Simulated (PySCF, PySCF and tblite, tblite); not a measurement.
**C₅H₉NO₂: a path driven as rotation about a bond, and NMR exchange**

How fast is rotation about a bond in C₅H₉NO₂ (`C=CC(=O)N(C)OC`), and when do the exchanging lines merge?

Computed with tblite 0.8.0 (tight binding) and PySCF 2.14.0 (DFT, with response routines of our own); each step states its level. Atoms count from 0 throughout.

## (1) The molecule as given

17 atoms, charge 0, multiplicity 1; geometry from: force field or distance geometry start.

Bonds of the start (Å): C0–C1 1.34, C0–H8 1.09, C0–H9 1.08, C1–C2 1.49, C1–H10 1.08, C2–N4 1.40, C2–O3 1.21, C5–H11 1.09, C5–H12 1.10, C5–H13 1.10, C7–H14 1.10, C7–H15 1.09, C7–H16 1.09, N4–C5 1.45, N4–O6 1.44, O6–C7 1.43.

## (2) GFN2-xTB relaxation, start minimum

Job settings and geometry (Å):

```
{"job": {"xc": "GFN2-xTB", "basis": "xTB", "kind": "relax"}, "charge": 0, "multiplicity": 1}
C      2.098800     1.225700     0.424100
C      1.878400     0.180900    -0.386200
C      0.997800    -0.942200     0.027700
O      1.480800    -2.035000     0.239900
N     -0.369600    -0.648100     0.138600
C     -1.283800    -1.774800     0.086200
O     -0.804300     0.355000    -0.793500
C     -1.431600     1.405300    -0.054800
H      1.599600     1.314800     1.387300
H      2.774300     2.013900     0.139200
H      2.406700     0.044200    -1.314800
H     -2.303300    -1.432100     0.274600
H     -1.003400    -2.501200     0.865500
H     -1.217800    -2.252300    -0.897300
H     -2.382200     1.054800     0.374100
H     -1.661800     2.215900    -0.742100
H     -0.785700     1.787300     0.734800
```

On the command line:

```bash
OMP_NUM_THREADS=1 python ens_run.py task.json out
```

This one command runs the whole study; its stages follow in the order run.

Standard output:

```text
step      E/eV     max force
  0    -714.67026    1.550
  1    -714.72391    1.209
  2    -714.76191    0.445
  3    -714.78455    0.329
  4    -714.79949    0.332
  5    -714.81460    0.313
  6    -714.82526    0.378
  7    -714.83288    0.198
  8    -714.83913    0.169
  9    -714.84449    0.161
 10    -714.84761    0.133
 11    -714.85008    0.107
 12    -714.85229    0.152
 13    -714.85501    0.168
 14    -714.85744    0.125
 15    -714.85927    0.111
 16    -714.86085    0.113
 17    -714.86271    0.135
 18    -714.86515    0.162
 19    -714.86793    0.146
 20    -714.87045    0.114
 21    -714.87245    0.115
 22    -714.87418    0.091
 23    -714.87575    0.084
 24    -714.87693    0.085
 25    -714.87772    0.075
 26    -714.87828    0.056
 27    -714.87880    0.064
 28    -714.87936    0.050
 29    -714.87992    0.063
 30    -714.88041    0.052
 31    -714.88086    0.052
 32    -714.88133    0.060
 33    -714.88189    0.066
 34    -714.88255    0.092
 35    -714.88326    0.084
 36    -714.88404    0.069
 37    -714.88494    0.087
 38    -714.88616    0.102
 39    -714.88741    0.102
 40    -714.88889    0.082
 41    -714.89045    0.092
 42    -714.89215    0.098
 43    -714.89402    0.121
 44    -714.89619    0.138
 45    -714.89763    0.171
 46    -714.90104    0.141
 47    -714.90444    0.119
 48    -714.90803    0.106
 49    -714.90985    0.102
 50    -714.91099    0.076
 51    -714.91179    0.065
 52    -714.91252    0.062
 53    -714.91329    0.067
 54    -714.91402    0.065
 55    -714.91455    0.051
 56    -714.91513    0.055
 57    -714.91582    0.061
 58    -714.91656    0.069
 59    -714.91703    0.057
 60    -714.91736    0.041
 61    -714.91767    0.053
 62    -714.91836    0.064
 63    -714.91926    0.076
 64    -714.92033    0.077
 65    -714.92130    0.072
 66    -714.92221    0.077
 67    -714.92314    0.093
 68    -714.92426    0.102
 69    -714.92549    0.100
 70    -714.92688    0.121
 71    -714.92787    0.109
 72    -714.92947    0.100
 73    -714.93258    0.152
 74    -714.93485    0.126
 75    -714.93721    0.168
 76    -714.93860    0.294
 77    -714.94156    0.179
 78    -714.94401    0.154
 79    -714.94736    0.163
 80    -714.95049    0.140
 81    -714.95318    0.233
 82    -714.95630    0.135
 83    -714.95894    0.117
 84    -714.96358    0.200
 85    -714.96617    0.163
 86    -714.96958    0.191
 87    -714.97095    0.139
 88    -714.97266    0.109
 89    -714.97436    0.214
 90    -714.97638    0.174
 91    -714.97875    0.131
 92    -714.98163    0.144
 93    -714.98374    0.165
 94    -714.98650    0.157
 95    -714.98875    0.129
 96    -714.99027    0.080
 97    -714.99201    0.070
 98    -714.99279    0.062
 99    -714.99330    0.084
100    -714.99395    0.056
101    -714.99455    0.048
102    -714.99554    0.071
103    -714.99590    0.068
104    -714.99666    0.060
105    -714.99740    0.049
106    -714.99791    0.045
107    -714.99825    0.039
108    -714.99852    0.040
109    -714.99889    0.052
110    -714.99945    0.075
111    -715.00015    0.093
112    -715.00066    0.068
113    -715.00113    0.070
114    -715.00166    0.053
115    -715.00209    0.052
116    -715.00248    0.057
117    -715.00271    0.048
118    -715.00327    0.061
119    -715.00407    0.073
120    -715.00501    0.085
121    -715.00597    0.085
122    -715.00701    0.083
123    -715.00806    0.117
124    -715.00603    0.196
125    -715.00925    0.112
126    -715.00952    0.054
127    -715.00978    0.019
128    -715.00985    0.027
129    -715.01007    0.047
130    -715.01023    0.037
131    -715.01038    0.023
132    -715.01050    0.025
133    -715.01059    0.031
134    -715.01066    0.022
135    -715.01071    0.015
136    -715.01076    0.013
137    -715.01079    0.017
138    -715.01082    0.014
139    -715.01086    0.013
140    -715.01092    0.023
141    -715.01102    0.034
142    -715.01118    0.040
143    -715.01138    0.035
144    -715.01159    0.038
145    -715.01182    0.041
146    -715.01203    0.031
147    -715.01221    0.029
148    -715.01234    0.017
149    -715.01240    0.020
150    -715.01244    0.028
151    -715.01247    0.015
152    -715.01250    0.008
153    -715.01251    0.010
154    -715.01252    0.009
155    -715.01252    0.005
156    -715.01253    0.005
157    -715.01253    0.005
158    -715.01254    0.008
159    -715.01255    0.007
160    -715.01256    0.008
161    -715.01257    0.007
162    -715.01258    0.008
163    -715.01259    0.008
164    -715.01260    0.008
165    -715.01261    0.009
166    -715.01263    0.010
167    -715.01264    0.009
168    -715.01266    0.010
169    -715.01268    0.010
170    -715.01269    0.009
171    -715.01270    0.008
172    -715.01271    0.008
173    -715.01272    0.008
174    -715.01273    0.006
175    -715.01273    0.009
176    -715.01274    0.009
177    -715.01275    0.006
178    -715.01275    0.005
179    -715.01276    0.007
180    -715.01276    0.009
181    -715.01277    0.009
182    -715.01278    0.007
183    -715.01279    0.009
184    -715.01280    0.013
185    -715.01282    0.015
186    -715.01283    0.014
187    -715.01285    0.007
188    -715.01286    0.007
189    -715.01286    0.010
190    -715.01287    0.008
191    -715.01288    0.005
192    -715.01288    0.002
```

The energy fell by 0.343 eV, and the atoms moved 0.78 Å (root mean square).

## (3) Relaxed scan, rotation

Job settings and geometry (Å):

```
{"job": {"xc": "GFN2-xTB", "basis": "xTB", "coordinate": [["t", [1, 2, 4, 5], 0.25], ["t", [1, 2, 4, 6], 0.25], ["t", [3, 2, 4, 5], 0.25], ["t", [3, 2, 4, 6], 0.25]], "kind": "drive"}, "charge": 0, "multiplicity": 1}
C      2.753657     0.906018     0.555564
C      1.627197     0.597934    -0.069187
C      0.839672    -0.586988     0.341833
O      1.242061    -1.430464     1.121851
N     -0.396257    -0.698257    -0.220118
C     -1.261980    -1.821866     0.033890
O     -0.897103     0.273585    -1.084233
C     -1.656128     1.270352    -0.418675
H      3.097474     0.298565     1.377059
H      3.357054     1.752430     0.275457
H      1.250982     1.173663    -0.901156
H     -2.141606    -1.520648     0.608054
H     -0.686631    -2.544311     0.608169
H     -1.579562    -2.261927    -0.912263
H     -2.555105     0.849977     0.040372
H     -1.941226     1.974201    -1.197189
H     -1.059499     1.779766     0.343896
```

Standard output:

```text
point  coordinate     E/eV
  0    101.800     -714.96562
  1    116.100     -714.83134
  2    130.700     -714.63504
  3    146.100     -714.43309
  4    162.000     -714.31933
  5    177.700     -714.27783
  6    193.400     -714.32218
  7    208.800     -714.43278
  8    224.000     -714.57901
  9    238.700     -714.73072
 10    253.000     -714.80665
 11    267.700     -714.83840
```

The highest point is number 5, 15.9 kcal/mol above the first.

## (4) Nudged elastic band, leg 1

The job, as its differences from that of step 3:

```diff
@@ -1,2 +1,2 @@
-{"job": {"xc": "GFN2-xTB", "basis": "xTB", "coordinate": [["t", [1, 2, 4, 5], 0.25], ["t", [1, 2, 4, 6], 0.25], ["t", [3, 2, 4, 5], 0.25], ["t", [3, 2, 4, 6], 0.25]], "kind": "drive"}, "charge": 0, "multiplicity": 1}
+{"job": {"xc": "GFN2-xTB", "basis": "xTB", "kind": "neb"}, "charge": 0, "multiplicity": 1}
 C      2.753657     0.906018     0.555564
```

Standard output:

```text
image   E - E0 / eV
  0       0.0000
  1       0.1305
  2       0.4954
  3       0.7318
  4       0.3740
  5       0.1935
  6       0.1584
```

The highest point is number 3, 16.9 kcal/mol above the first.

## (5) Saddle search, leg 1

Job settings and geometry (Å):

```
{"job": {"xc": "GFN2-xTB", "basis": "xTB", "kind": "saddle"}, "charge": 0, "multiplicity": 1}
C      2.962015     0.548974     0.649380
C      1.634458     0.523957     0.658877
C      0.878700    -0.403266    -0.202051
O      1.355384    -1.132198    -1.027150
N     -0.550790    -0.313242     0.055513
C     -1.080371    -1.586349     0.514778
O     -1.184649     0.048650    -1.185063
C     -1.960333     1.207295    -1.006095
H      3.513158    -0.125808     0.013936
H      3.531590     1.227731     1.261236
H      1.042400     1.177445     1.281296
H     -2.150782    -1.472059     0.676371
H     -0.593412    -1.825045     1.459089
H     -0.901564    -2.391045    -0.205637
H     -2.789829     1.028920    -0.314147
H     -2.349663     1.444875    -1.994126
H     -1.356311     2.041164    -0.636207
```

Standard output:

```text
step      E/eV     max force
  0    -714.28105   0.0211
  1    -714.28160   0.1027
  2    -714.28101   0.0257
  3    -714.28111   0.0306
  4    -714.28178   0.0241
  5    -714.28279   0.0600
  6    -714.28225   0.0099
  7    -714.28286   0.0145
  8    -714.28346   0.0153
  9    -714.28389   0.0261
 10    -714.28439   0.0154
 11    -714.28492   0.0132
 12    -714.28532   0.0486
 13    -714.28514   0.0068
 14    -714.28539   0.0143
 15    -714.28557   0.0168
 16    -714.28567   0.0102
 17    -714.28569   0.0066
 18    -714.28569   0.0017
lowest wavenumbers (cm-1): -97.0 41.1 69.9 153.9 176.7 186.1
```

Point group C1; 1 imaginary mode, 97i cm⁻¹, carried by O3, C1, C5. Steps downhill from it reached both ends.

## (6) Saddle search, other pyramid

Job settings and geometry (Å):

```
{"job": {"xc": "GFN2-xTB", "basis": "xTB", "kind": "saddle"}, "charge": 0, "multiplicity": 1}
C      2.864581     0.687829     0.563928
C      1.554187     0.516196     0.692435
C      0.828136    -0.466345    -0.131623
O      1.328712    -1.213481    -0.926136
N     -0.606790    -0.409511     0.118212
C     -1.130097     0.929514    -0.085658
O     -0.798149    -0.780165     1.497389
C     -1.467927    -2.012587     1.584191
H      3.420022     0.101595    -0.150926
H      3.415191     1.403756     1.150277
H      0.955005     1.081809     1.389862
H     -2.186644     0.923976     0.174980
H     -1.015209     1.168261    -1.142030
H     -0.606097     1.675582     0.519970
H     -2.428454    -1.980580     1.061437
H     -1.631106    -2.170102     2.648814
H     -0.862665    -2.830602     1.179990
```

Standard output:

```text
step      E/eV     max force
  0    -714.17216   0.4889
  1    -714.22278   0.3320
  2    -714.24899   0.2540
  3    -714.25983   0.1915
  4    -714.26190   0.1494
  5    -714.26296   0.1713
  6    -714.26301   0.2212
  7    -714.26119   0.4290
  8    -714.26331   0.1489
  9    -714.26286   0.1581
 10    -714.26292   0.1189
 11    -714.26311   0.0032
lowest wavenumbers (cm-1): -90.5 50.4 73.7 134.4 145.8 190.8
```

Point group C1; 1 imaginary mode, 90i cm⁻¹, carried by O3, C1, C7. Steps downhill from it reached both ends.

## (7) Shieldings, start: PBE0/pcSseg-1

Job settings and geometry (Å):

```
{"job": {"kind": "nmr", "xc": "PBE0", "basis": "pcSseg-1", "pop": false}, "charge": 0, "multiplicity": 1}
C      2.753657     0.906018     0.555564
C      1.627197     0.597934    -0.069187
C      0.839672    -0.586988     0.341833
O      1.242061    -1.430464     1.121851
N     -0.396257    -0.698257    -0.220118
C     -1.261980    -1.821866     0.033890
O     -0.897103     0.273585    -1.084233
C     -1.656128     1.270352    -0.418675
H      3.097474     0.298565     1.377059
H      3.357054     1.752430     0.275457
H      1.250982     1.173663    -0.901156
H     -2.141606    -1.520648     0.608054
H     -0.686631    -2.544311     0.608169
H     -1.579562    -2.261927    -0.912263
H     -2.555105     0.849977     0.040372
H     -1.941226     1.974201    -1.197189
H     -1.059499     1.779766     0.343896
```

Standard output:

```text
coarse grid: 14248 points
cycle   1  E = -400.3166434372  dE =  1.246e+00  |g| = 9.707e-01  |ddm| = 3.637e+00
cycle   2  E = -399.5663366867  dE =  7.503e-01  |g| = 2.172e+00  |ddm| = 2.834e+00
cycle   3  E = -400.4902014417  dE = -9.239e-01  |g| = 2.285e-01  |ddm| = 2.260e+00
cycle   4  E = -400.4986120172  dE = -8.411e-03  |g| = 1.322e-01  |ddm| = 2.896e-01
cycle   5  E = -400.5015919093  dE = -2.980e-03  |g| = 3.353e-02  |ddm| = 1.058e-01
cycle   6  E = -400.5018099488  dE = -2.180e-04  |g| = 6.955e-03  |ddm| = 2.644e-02
cycle   7  E = -400.5018193970  dE = -9.448e-06  |g| = 2.014e-03  |ddm| = 6.097e-03
final grid: 137800 points
cycle   8  E = -400.5689457481  dE = -1.479e-05  |g| = 1.619e-02  |ddm| = 3.223e-02
cycle   9  E = -400.5688195804  dE =  1.262e-04  |g| = 3.067e-02  |ddm| = 3.335e-02
cycle  10  E = -400.5689938797  dE = -1.743e-04  |g| = 3.731e-03  |ddm| = 2.412e-02
cycle  11  E = -400.5689966403  dE = -2.761e-06  |g| = 5.393e-04  |ddm| = 2.761e-03
cycle  12  E = -400.5689966946  dE = -5.435e-08  |g| = 1.497e-04  |ddm| = 5.550e-04
cycle  13  E = -400.5689966993  dE = -4.653e-09  |g| = 5.134e-05  |ddm| = 1.561e-04
cycle  14  E = -400.5689966998  dE = -5.441e-10  |g| = 1.456e-05  |ddm| = 4.782e-05
converged SCF energy = -400.5689966998

GIAO shielding tensors (ppm)
atom      isotropic    diamagn.    paramagn.     s11        s22        s33       span
  0 C       48.627     252.232    -203.604    -74.605     44.307    176.180    250.785
  1 C       55.169     257.491    -202.322    -65.021     67.411    163.118    228.140
  2 C       20.941     246.667    -225.726    -56.147     33.009     85.962    142.110
  3 O      -34.879     401.843    -436.723   -328.821   -121.157    345.340    674.161
  4 N       54.020     329.590    -275.570    -11.567     63.641    109.985    121.551
  5 C      157.846     245.062     -87.216    133.330    154.330    185.877     52.548
  6 O      205.463     393.887    -188.424    103.609    160.784    351.995    248.386
  7 C      125.380     247.094    -121.714     86.750    106.851    182.540     95.790
  8 H       24.828      30.335      -5.507     21.340     23.960     29.185      7.845
  9 H       25.586      28.425      -2.839     22.708     25.241     28.809      6.101
 10 H       24.764      33.282      -8.518     21.453     21.916     30.924      9.471
 11 H       28.736      29.966      -1.231     23.608     27.818     34.781     11.173
 12 H       26.862      29.838      -2.976     21.216     27.494     31.875     10.658
 13 H       29.069      28.999       0.070     24.284     27.167     35.756     11.472
 14 H       27.708      30.519      -2.811     23.577     26.396     33.151      9.574
 15 H       28.001      29.503      -1.501     24.782     24.983     34.238      9.456
 16 H       28.381      31.295      -2.913     24.283     27.777     33.085      8.802
```

It took 25 s on 1 thread of Intel Xeon at 2.60GHz, shared host; peak memory 0.83 GiB.

In short: HOMO -7.07 eV, LUMO -1.01 eV; dipole 3.43 D.

## (8) Shieldings, saddle of leg 1: PBE0/pcSseg-1

Job settings and geometry (Å):

```
{"job": {"kind": "nmr", "xc": "PBE0", "basis": "pcSseg-1", "pop": false}, "charge": 0, "multiplicity": 1}
C      2.864581     0.687829     0.563928
C      1.554187     0.516196     0.692435
C      0.828136    -0.466345    -0.131623
O      1.328712    -1.213481    -0.926136
N     -0.606790    -0.409511     0.118212
C     -1.131753    -1.707017     0.504596
O     -1.223288    -0.006861    -1.120309
C     -1.786360     1.274391    -0.992459
H      3.420022     0.101595    -0.150926
H      3.415191     1.403756     1.150277
H      0.955005     1.081809     1.389862
H     -2.210540    -1.616905     0.615742
H     -0.685809    -1.967977     1.463322
H     -0.901784    -2.482948    -0.232306
H     -2.513578     1.309231    -0.175851
H     -2.286631     1.458184    -1.941569
H     -1.019302     2.038053    -0.827193
```

Standard output:

```text
coarse grid: 14248 points
cycle   1  E = -400.3122786101  dE =  1.103e+00  |g| = 9.121e-01  |ddm| = 3.622e+00
cycle   2  E = -399.7919301022  dE =  5.203e-01  |g| = 1.892e+00  |ddm| = 2.189e+00
cycle   3  E = -400.4666720650  dE = -6.747e-01  |g| = 1.866e-01  |ddm| = 1.682e+00
cycle   4  E = -400.4729336980  dE = -6.262e-03  |g| = 9.734e-02  |ddm| = 2.245e-01
cycle   5  E = -400.4745937558  dE = -1.660e-03  |g| = 3.027e-02  |ddm| = 8.037e-02
cycle   6  E = -400.4747600180  dE = -1.663e-04  |g| = 7.406e-03  |ddm| = 2.228e-02
cycle   7  E = -400.4747697368  dE = -9.719e-06  |g| = 1.964e-03  |ddm| = 5.872e-03
final grid: 137800 points
cycle   8  E = -400.5423751206  dE = -8.879e-06  |g| = 1.555e-02  |ddm| = 2.737e-02
cycle   9  E = -400.5422537121  dE =  1.214e-04  |g| = 3.000e-02  |ddm| = 3.043e-02
cycle  10  E = -400.5424198325  dE = -1.661e-04  |g| = 2.993e-03  |ddm| = 2.151e-02
cycle  11  E = -400.5424216157  dE = -1.783e-06  |g| = 4.564e-04  |ddm| = 2.045e-03
cycle  12  E = -400.5424216511  dE = -3.541e-08  |g| = 1.695e-04  |ddm| = 4.336e-04
cycle  13  E = -400.5424216565  dE = -5.394e-09  |g| = 3.729e-05  |ddm| = 1.496e-04
cycle  14  E = -400.5424216568  dE = -2.934e-10  |g| = 1.226e-05  |ddm| = 4.656e-05
converged SCF energy = -400.5424216568

GIAO shielding tensors (ppm)
atom      isotropic    diamagn.    paramagn.     s11        s22        s33       span
  0 C       41.554     252.753    -211.199    -83.007     32.202    175.466    258.474
  1 C       43.654     256.128    -212.473    -68.582     66.001    133.544    202.126
  2 C       -3.062     248.483    -251.545   -103.818     15.895     78.736    182.554
  3 O     -231.325     401.000    -632.325   -682.763   -385.624    374.411   1057.174
  4 N       73.819     323.192    -249.373    -42.741     75.155    189.043    231.783
  5 C      147.060     246.491     -99.432    130.224    130.857    180.099     49.875
  6 O      176.859     394.627    -217.768     32.766    122.551    375.261    342.495
  7 C      122.935     244.498    -121.563     89.732     98.870    180.203     90.471
  8 H       24.536      30.192      -5.657     21.007     24.035     28.565      7.557
  9 H       25.334      28.085      -2.751     22.409     25.313     28.279      5.871
 10 H       24.974      32.813      -7.839     21.640     23.595     29.686      8.046
 11 H       28.960      30.291      -1.330     25.161     27.867     33.853      8.692
 12 H       29.470      30.060      -0.590     25.418     27.508     35.484     10.066
 13 H       28.706      30.084      -1.379     24.594     27.429     34.095      9.501
 14 H       27.960      30.193      -2.233     24.246     26.340     33.293      9.047
 15 H       28.085      28.842      -0.757     24.418     25.338     34.499     10.081
 16 H       28.006      30.670      -2.664     23.941     26.633     33.445      9.504
```

Wall time 24 s (1 thread of Intel Xeon at 2.60GHz, shared host); peak memory 0.85 GiB.

This run: HOMO -6.87 eV, LUMO -2.06 eV; dipole 2.90 D.

(Part 1 of 2 ends here.)
